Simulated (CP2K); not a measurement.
# CH6BSb (SMILES C[BH][SbH2]): MP2/ccGRB-D (core potential, ngrids 5)

Aim: the vertical singlet–triplet gap of CH6BSb at MP2/ccGRB-D (core potential, ngrids 5), from 2 runs. 

Program for the calculation: CP2K 2026.2.

1 further run of the same task is left out (set aside as unsound or not needed). Runs told in other sessions of the task aren't counted.

## (1) Starting point

CH6BSb has 9 atoms, charge 0, and is taken as a singlet. SMILES: `C[BH][SbH2]`. Geometry: relaxed at PBE0-D4/def2-TZVP. This is one conformer, not always the lowest.

Bond lengths: C1–B2 1.551 Å, B2–Sb3 2.227 Å, C1–H4 1.102 Å, C1–H5 1.095 Å, C1–H6 1.091 Å, B2–H7 1.199 Å, Sb3–H8 1.703 Å, Sb3–H9 1.705 Å. Some angles: C1–B2–Sb3 123.7°, C1–B2–H7 119.7°, Sb3–B2–H7 116.5°, B2–C1–H4 105.1°, B2–C1–H5 112.5°, B2–C1–H6 116.5°, B2–Sb3–H8 95.0°, B2–Sb3–H9 95.1°, H4–C1–H5 104.9°, H4–C1–H6 107.2°.

## (2) The energy at MP2/ccGRB-D (core potential, ngrids 5)

File mol.inp:

```
&GLOBAL
  PROJECT mol
  RUN_TYPE ENERGY
  PRINT_LEVEL MEDIUM
&END GLOBAL
&FORCE_EVAL
  METHOD QS
  &DFT
    BASIS_SET_FILE_NAME BASIS_ccGRB_UZH
    POTENTIAL_FILE_NAME POTENTIAL_UZH
    &QS
      METHOD GPW
      EPS_DEFAULT 1.0E-10
    &END QS
    &MGRID
      CUTOFF 280
      REL_CUTOFF 40
      NGRIDS 5
    &END MGRID
    &POISSON
      PERIODIC NONE
      POISSON_SOLVER WAVELET
    &END POISSON
    &SCF
      SCF_GUESS ATOMIC
      EPS_SCF 5.0E-07
      MAX_SCF 80
      ADDED_MOS 10
      &DIAGONALIZATION
        ALGORITHM STANDARD
      &END DIAGONALIZATION
      &MIXING
        METHOD DIRECT_P_MIXING
        ALPHA 0.4
      &END MIXING
    &END SCF
    # functional
    &XC
      &XC_FUNCTIONAL NONE
      &END XC_FUNCTIONAL
      # exact exchange
      &HF
        FRACTION 1
        &SCREENING
          EPS_SCHWARZ 1.0E-09
        &END SCREENING
        &MEMORY
          MAX_MEMORY 1050
        &END MEMORY
      &END HF
      # correlation from orbitals
      &WF_CORRELATION
        &MP2
          METHOD DIRECT_CANONICAL
        &END MP2
        MEMORY 900
      &END WF_CORRELATION
    &END XC
    # extra output
    &PRINT
      &MOMENTS
        PERIODIC F
        REFERENCE COM
        MAX_MOMENT 1
      &END MOMENTS
      &MO ON
        ENERGIES T
        OCCUPATION_NUMBERS T
        NDIGITS 6
        &EACH
          QS_SCF 0
        &END EACH
        ADD_LAST NUMERIC
      &END MO
      &HIRSHFELD OFF
      &END HIRSHFELD
    &END PRINT
  &END DFT
  # structure
  &SUBSYS
    # vacuum box
    &CELL
      ABC 11.1 11.1 11.1
      PERIODIC NONE
    &END CELL
    &COORD
      C      4.964800     6.912900     4.581000
      B      6.047500     5.804000     4.634500
      Sb     7.076500     5.169200     6.505200
      H      4.023500     6.385500     4.357000
      H      5.109600     7.598800     3.740000
      H      4.804600     7.481500     5.497900
      H      6.414000     5.282700     3.619300
      H      6.919300     3.501200     6.200700
      H      5.680300     5.243800     7.480700
    &END COORD
    &KIND C
      BASIS_SET ccGRB-D-q4
      POTENTIAL GTH-PBE0-q4
    &END KIND
    &KIND B
      BASIS_SET ccGRB-D-q3
      POTENTIAL GTH-PBE0-q3
    &END KIND
    &KIND Sb
      BASIS_SET ccGRB-D-q5
      POTENTIAL GTH-PBE0-q5
    &END KIND
    &KIND H
      BASIS_SET ccGRB-D-q1
      POTENTIAL GTH-PBE0-q1
    &END KIND
  &END SUBSYS
&END FORCE_EVAL
```

Command:

```bash
$ OMP_NUM_THREADS=1 cp2k.psmp -i mol.inp > mol.out 2>&1
```

Log:

```text
CP2K| version string:                                       CP2K version 2026.2
[...]
 GLOBAL| Method name                                                        CP2K
[...]
 GLOBAL| Run type                                                         ENERGY
[...]
 DFT| Spin restricted Kohn-Sham (RKS) calculation                            RKS
 DFT| Multiplicity                                                             1
[...]
 DFT| Charge                                                                   0
[...]
 QS| Method:                                                                 GPW
[...]
 QS| Density cutoff [a.u.]:                                                140.0
[...]
 QS| Relative density cutoff [a.u.]:                                        20.0
[...]
                             - Atoms:                                          9
[...]
                             - Spherical basis functions:                     69
[...]
 Number of electrons:                                                         18
[...]
     1 P_Mix/Diag. 0.40E+00    1.7     1.05369157       -16.8509172294 -1.69E+01
[...]
    16 DIIS/Diag.  0.24E-06    0.5     0.00000036       -16.9807030729 -2.56E-12
  *** SCF run converged in    16 steps ***
[...]
  Overlap energy of the core charge distribution:               0.00000226998682
  Self energy of the core charge distribution:                -40.04764360406033
  Core Hamiltonian energy:                                     11.32569298961213
  Hartree energy:                                              17.48534746301664
  Exchange-correlation energy:                                  0.00000000000000
  Hartree-Fock Exchange energy:                                -5.74410219140970
  Total energy:                                               -16.98070307285444
[...]
                     Mulliken Population Analysis
 #  Atom  Element  Kind  Atomic population                           Net charge
       1     C        1          4.176808                             -0.176808
       2     B        2          2.931288                              0.068712
       3     Sb       3          4.965873                              0.034127
       4     H        4          0.976297                              0.023703
       5     H        4          0.979559                              0.020441
       6     H        4          0.968458                              0.031542
       7     H        4          0.885882                              0.114118
       8     H        4          1.052965                             -0.052965
       9     H        4          1.062871                             -0.062871
 # Total charge                             18.000000                  0.000000
[...]
  Dipole moment [Debye]
    X= -0.6570600E+00 Y=  0.6433043E+00 Z= -0.7962794E+00  Total=      1.2164001
[...]
 ENERGY| Total FORCE_EVAL ( QS ) energy [hartree]            -17.289523256263958
[...]
```

Wall time 11 s (1 thread of Arm Neoverse V2, shared host); peak memory 0.65 GiB.

## (3) The triplet, same level

File job.inp:

```
&GLOBAL
  PROJECT_NAME job
  RUN_TYPE ENERGY
  PRINT_LEVEL MEDIUM
&END GLOBAL

&FORCE_EVAL
  METHOD Quickstep
  &DFT
    BASIS_SET_FILE_NAME BASIS_ccGRB_UZH
    POTENTIAL_FILE_NAME POTENTIAL_UZH
    MULTIPLICITY 3
    SPIN_POLARIZED T
    # Quickstep
    &QS
      METHOD GPW
      EPS_DEFAULT 1.0E-10
    &END QS
    &MGRID
      CUTOFF 280
      REL_CUTOFF 40
      NGRIDS 5
    &END MGRID
    &POISSON
      PERIODIC NONE
      POISSON_SOLVER WAVELET
    &END POISSON
    # SCF settings
    &SCF
      SCF_GUESS ATOMIC
      EPS_SCF 5.0E-07
      MAX_SCF 60
      ADDED_MOS 3
      &DIAGONALIZATION
        ALGORITHM STANDARD
      &END DIAGONALIZATION
      &MIXING
        METHOD DIRECT_P_MIXING
        ALPHA 0.4
      &END MIXING
    &END SCF
    &XC
      &XC_FUNCTIONAL NONE
      &END XC_FUNCTIONAL
      # exact exchange
      &HF
        FRACTION 1
        &SCREENING
          EPS_SCHWARZ 1.0E-09
        &END SCREENING
        &MEMORY
          MAX_MEMORY 1050
        &END MEMORY
      &END HF
      &WF_CORRELATION
        &MP2
          METHOD DIRECT_CANONICAL
        &END MP2
        MEMORY 900
      &END WF_CORRELATION
    &END XC
    &PRINT
      &MOMENTS
        PERIODIC F
        REFERENCE COM
        MAX_MOMENT 1
      &END MOMENTS
      &MO ON
        ENERGIES T
        OCCUPATION_NUMBERS T
        NDIGITS 6
        &EACH
          QS_SCF 0
        &END EACH
        ADD_LAST NUMERIC
      &END MO
      &HIRSHFELD OFF
      &END HIRSHFELD
    &END PRINT
  &END DFT
  &SUBSYS
    &CELL
      ABC 11.1 11.1 11.1
      PERIODIC NONE
    &END CELL
    &COORD
      C      4.964800     6.912900     4.581000
      B      6.047500     5.804000     4.634500
      Sb     7.076500     5.169200     6.505200
      H      4.023500     6.385500     4.357000
      H      5.109600     7.598800     3.740000
      H      4.804600     7.481500     5.497900
      H      6.414000     5.282700     3.619300
      H      6.919300     3.501200     6.200700
      H      5.680300     5.243800     7.480700
    &END COORD
    &KIND C
      BASIS_SET ccGRB-D-q4
      POTENTIAL GTH-PBE0-q4
    &END KIND
    &KIND B
      BASIS_SET ccGRB-D-q3
      POTENTIAL GTH-PBE0-q3
    &END KIND
    &KIND Sb
      BASIS_SET ccGRB-D-q5
      POTENTIAL GTH-PBE0-q5
    &END KIND
    &KIND H
      BASIS_SET ccGRB-D-q1
      POTENTIAL GTH-PBE0-q1
    &END KIND
  &END SUBSYS
&END FORCE_EVAL
```

Command:

```bash
$ OMP_NUM_THREADS=1 cp2k.psmp -i job.inp > job.out 2>&1
```

Log, shortened:

```text
CP2K| version string:                                       CP2K version 2026.2
[...]
 GLOBAL| Method name                                                        CP2K
[...]
 GLOBAL| Run type                                                         ENERGY
[...]
 DFT| Spin unrestricted (spin-polarized) Kohn-Sham calculation               UKS
 DFT| Multiplicity                                                             3
[...]
 DFT| Charge                                                                   0
[...]
 QS| Method:                                                                 GPW
[...]
 QS| Density cutoff [a.u.]:                                                140.0
[...]
 QS| Relative density cutoff [a.u.]:                                        20.0
[...]
                             - Atoms:                                          9
[...]
                             - Spherical basis functions:                     69
[...]
 Number of electrons:                                                         10
[...]
     1 P_Mix/Diag. 0.40E+00    1.9     0.64035976       -16.9196140878 -1.69E+01
[...]
    28 DIIS/Diag.  0.26E-06    0.7     0.00000047       -16.8637690751 -1.40E-12
  *** SCF run converged in    28 steps ***
[...]
  Overlap energy of the core charge distribution:               0.00000226998682
  Self energy of the core charge distribution:                -40.04764360406033
  Core Hamiltonian energy:                                     11.42361911738744
  Hartree energy:                                              17.51027023140320
  Exchange-correlation energy:                                  0.00000000000000
  Hartree-Fock Exchange energy:                                -5.75001708978302
  Total energy:                                               -16.86376907506590
[...]
  Ideal and single determinant S**2 :                    2.000000       2.033263
[...]
                     Mulliken Population Analysis
 #  Atom  Element  Kind  Atomic population (alpha,beta) Net charge  Spin moment
       1     C        1         2.034001     2.114633    -0.148633    -0.080632
[...]
  Dipole moment [Debye]
    X=  0.1560730E+01 Y= -0.6914390E+00 Z=  0.2882523E+01  Total=      3.3500601
[...]
 ENERGY| Total FORCE_EVAL ( QS ) energy [hartree]            -17.165088975329375
[...]
```

Run time: 26 s. Hardware: 1 thread of Arm Neoverse V2, shared host; peak memory 0.69 GiB.

## (4) Results

Level: MP2/ccGRB-D (core potential, ngrids 5).

| quantity | value |
| --- | --- |
| singlet: total energy | -17.28952 Eh |
| singlet: dipole moment (of the density that the program reports) | 1.22 D |
| singlet: HOMO energy (Hartree–Fock orbitals) | -8.86 eV |
| singlet: LUMO energy (Hartree–Fock orbitals) | 1.99 eV |
| singlet: HOMO–LUMO gap (Hartree–Fock orbitals) | 10.85 eV |
| singlet: correlation energy | -308.8 mEh |
| triplet: total energy | -17.16509 Eh |
| triplet: dipole moment (of the density that the program reports) | 3.35 D |
| triplet: HOMO energy (Hartree–Fock orbitals) (highest over α and β) | -6.11 eV |
| triplet: LUMO energy (Hartree–Fock orbitals) (lowest over α and β) | -1.26 eV |
| triplet: correlation energy | -301.3 mEh |
| triplet: ⟨S²⟩ of the reference determinant | 2.033 |
| vertical energy of the triplet above the singlet | 3.386 eV |

**Reading.** At this shape the triplet lies 3.39 eV (78 kcal/mol) above the singlet.
